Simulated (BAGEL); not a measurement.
# AlBrFH2N (SMILES [NH2][Al]([F])[Br]): HF/cc-pVDZ (density fitting with qzvpp-jkfit)

Aim: the vertical singlet–triplet gap of AlBrFH2N at HF/cc-pVDZ (density fitting with qzvpp-jkfit), from 2 runs. 

The results are computed with BAGEL 1.2.2.

## (1) The molecule

AlBrFH2N has 6 atoms, charge 0, and is taken as a singlet. As SMILES, `[NH2][Al]([F])[Br]`. The coordinates come from a PBE0-D4/def2-TZVP relaxation.

Bond lengths: N1–Al2 1.746 Å, Al2–F3 1.642 Å, Al2–Br4 2.237 Å, N1–H5 1.007 Å, N1–H6 1.006 Å. Angles: N1–Al2–F3 119.7°, N1–Al2–Br4 121.2°, F3–Al2–Br4 119.1°, Al2–N1–H5 124.6°, Al2–N1–H6 124.3°, H5–N1–H6 111.1°.

## (2) The energy at HF/cc-pVDZ (density fitting with qzvpp-jkfit)

job.json

```json
{ "bagel" : [

{
  "title" : "molecule",
  "basis" : "cc-pvdz.json",
  "df_basis" : "qzvpp-jkfit",
  "angstrom" : "true",
  "geometry" : [
    { "atom" : "N", "xyz" : [      -0.195100,       0.984200,      -0.037900 ] },
    { "atom" : "Al", "xyz" : [       0.246400,      -0.698500,       0.114600 ] },
    { "atom" : "F", "xyz" : [       1.391900,      -1.144200,       1.202600 ] },
    { "atom" : "Br", "xyz" : [      -0.721900,      -2.269800,      -1.148600 ] },
    { "atom" : "H", "xyz" : [       0.207100,       1.731300,       0.503600 ] },
    { "atom" : "H", "xyz" : [      -0.886400,       1.333000,      -0.680400 ] }
  ]
},

{
  "title" : "hf"
},

{
  "title" : "print",
  "file" : "orbitals.molden",
  "orbitals" : "true"
}

]}
```

The basis set cc-pVDZ is read from a file made from the Basis Set Exchange's data (not shown).

Launch:

```
$ BAGEL_NUM_THREADS=1 BAGEL job.json > job.out
```

Standard output:

```text
* using 1 threads per process

  ===============================================================
  ===============================================================

  *** Geometry ***

  { "atom" : "N", "xyz" : [     -0.368686,      1.859868,     -0.071621 ] },
  { "atom" : "Al", "xyz" : [      0.465629,     -1.319974,      0.216563 ] },
  { "atom" : "F", "xyz" : [      2.630310,     -2.162225,      2.272585 ] },
  { "atom" : "Br", "xyz" : [     -1.364193,     -4.289300,     -2.170539 ] },
  { "atom" : "H", "xyz" : [      0.391362,      3.271683,      0.951666 ] },
  { "atom" : "H", "xyz" : [     -1.675053,      2.519005,     -1.285770 ] },

  Number of auxiliary basis functions:      584

  Since a DF basis is specified, we compute 2- and 3-index integrals:
    o Being stored without compression. Storage requirement is 0.032 GB

  Number of basis functions:       83
  Number of electrons      :       66

    * METHOD: MOLECULE                             0.35

  *** RHF ***

  === Nuclear Repulsion ===
   296.5423550120

      * DIIS with orbital gradients will be used.

  === RHF iteration (cc-pvdz.json) ===
      0      -2969.26750097          0.01875867           0.12
      1      -2969.44778154          0.01253188           0.11
      2      -2969.54840104          0.00105791           0.10
      3      -2969.54933770          0.00030439           0.10
      4      -2969.54941342          0.00010006           0.12
      5      -2969.54942321          0.00002206           0.10
      6      -2969.54942398          0.00000908           0.09
      7      -2969.54942409          0.00000300           0.10
      8      -2969.54942410          0.00000135           0.10
      9      -2969.54942411          0.00000035           0.10
     10      -2969.54942411          0.00000017           0.10
     11      -2969.54942411          0.00000007           0.10
     12      -2969.54942411          0.00000002           0.10
     13      -2969.54942411          0.00000001           0.10
    * SCF iteration converged.

    * Permanent dipole moment:
           (    0.356898,    -0.979729,     0.190880) a.u.

    * METHOD: HF                                   1.66

    * METHOD: PRINT                                0.01

  ===============================================================
```

Run time: 2.8 s. Hardware: 1 thread of Intel Xeon 6975P-C (Granite Rapids), shared host; peak memory 0.15 GiB.

## (3) The triplet

job.json

```json
{ "bagel": [

{
  "title": "molecule",
  "basis": "cc-pvdz.json",
  "df_basis": "qzvpp-jkfit",
  "angstrom": true,
  "geometry": [
    { "atom": "N", "xyz": [      -0.195100,       0.984200,      -0.037900 ] },
    { "atom": "Al", "xyz": [       0.246400,      -0.698500,       0.114600 ] },
    { "atom": "F", "xyz": [       1.391900,      -1.144200,       1.202600 ] },
    { "atom": "Br", "xyz": [      -0.721900,      -2.269800,      -1.148600 ] },
    { "atom": "H", "xyz": [       0.207100,       1.731300,       0.503600 ] },
    { "atom": "H", "xyz": [      -0.886400,       1.333000,      -0.680400 ] }
  ]
},

{
  "title": "uhf",
  "nopen": 2
},

{
  "title": "print",
  "file": "orbitals.molden",
  "orbitals": true
}

]}
```

The basis set cc-pVDZ is read from a file made from the Basis Set Exchange's data (not shown).

Launch:

```
$ BAGEL_NUM_THREADS=1 BAGEL job.json > job.out
```

Standard output:

```text
* using 1 threads per process

  ===============================================================
  ===============================================================

  *** Geometry ***

  { "atom" : "N", "xyz" : [     -0.368686,      1.859868,     -0.071621 ] },
  { "atom" : "Al", "xyz" : [      0.465629,     -1.319974,      0.216563 ] },
  { "atom" : "F", "xyz" : [      2.630310,     -2.162225,      2.272585 ] },
  { "atom" : "Br", "xyz" : [     -1.364193,     -4.289300,     -2.170539 ] },
  { "atom" : "H", "xyz" : [      0.391362,      3.271683,      0.951666 ] },
  { "atom" : "H", "xyz" : [     -1.675053,      2.519005,     -1.285770 ] },

  Number of auxiliary basis functions:      584

  Since a DF basis is specified, we compute 2- and 3-index integrals:
    o Being stored without compression. Storage requirement is 0.032 GB

  Number of basis functions:       83
  Number of electrons      :       66

    * METHOD: MOLECULE                             0.28

  *** Open-shell HF ***

  === Nuclear Repulsion ===
   296.5423550120

      * DIIS with orbital gradients will be used.

  === UHF iteration (cc-pvdz.json) ===
      0      -2968.89035254          0.04082075           0.23
      1      -2968.89213924          0.04940189           0.22
      2      -2968.81745243          0.04592950           0.25
      3      -2969.29063740          0.01514270           0.22
      4      -2969.33430151          0.00721983           0.24
      5      -2969.34979632          0.00197562           0.23
      6      -2969.35245703          0.00046396           0.25
      7      -2969.35285946          0.00028121           0.21
      8      -2969.35310986          0.00014023           0.19
      9      -2969.35317483          0.00006322           0.26
     10      -2969.35318425          0.00003459           0.24
     11      -2969.35318579          0.00001751           0.24
     12      -2969.35318650          0.00000521           0.23
     13      -2969.35318663          0.00000310           0.23
     14      -2969.35318666          0.00000246           0.22
     15      -2969.35318668          0.00000224           0.20
     16      -2969.35318669          0.00000227           0.22
     17      -2969.35318667          0.00000214           0.20
     18      -2969.35318661          0.00000165           0.21
     19      -2969.35318656          0.00000090           0.20
     20      -2969.35318655          0.00000058           0.21
     21      -2969.35318655          0.00000040           0.22
     22      -2969.35318655          0.00000022           0.22
     23      -2969.35318655          0.00000015           0.23
     24      -2969.35318655          0.00000010           0.22
     25      -2969.35318655          0.00000008           0.21
     26      -2969.35318655          0.00000008           0.22
     27      -2969.35318655          0.00000007           0.23
     28      -2969.35318655          0.00000007           0.22
     29      -2969.35318655          0.00000005           0.22
     30      -2969.35318655          0.00000003           0.21
     31      -2969.35318655          0.00000002           0.23
     32      -2969.35318655          0.00000001           0.22
    * SCF iteration converged.

    * S^2 (UHF) is 2.0101

    * Permanent dipole moment:
           (    0.647848,    -2.359222,     0.251000) a.u.

    * METHOD: UHF                                  7.59

    * METHOD: PRINT                                0.01

  ===============================================================
```

It took 8.7 s on 1 thread of Intel Xeon 6975P-C (Granite Rapids), shared host; peak memory 0.15 GiB.

## (4) Results

Level: HF/cc-pVDZ (density fitting with qzvpp-jkfit).

| quantity | value |
| --- | --- |
| singlet: total energy | -2969.54942 Eh |
| singlet: dipole moment | 2.69 D |
| singlet: HOMO energy | -11.34 eV |
| singlet: LUMO energy | 2.68 eV |
| singlet: HOMO–LUMO gap | 14.02 eV |
| triplet: total energy | -2969.35319 Eh |
| triplet: dipole moment | 6.25 D |
| triplet: ⟨S²⟩ | 2.010 |
| vertical energy of the triplet above the singlet | 5.340 eV |

**Reading.** At this shape the triplet lies 5.34 eV (515 kJ/mol) above the singlet.
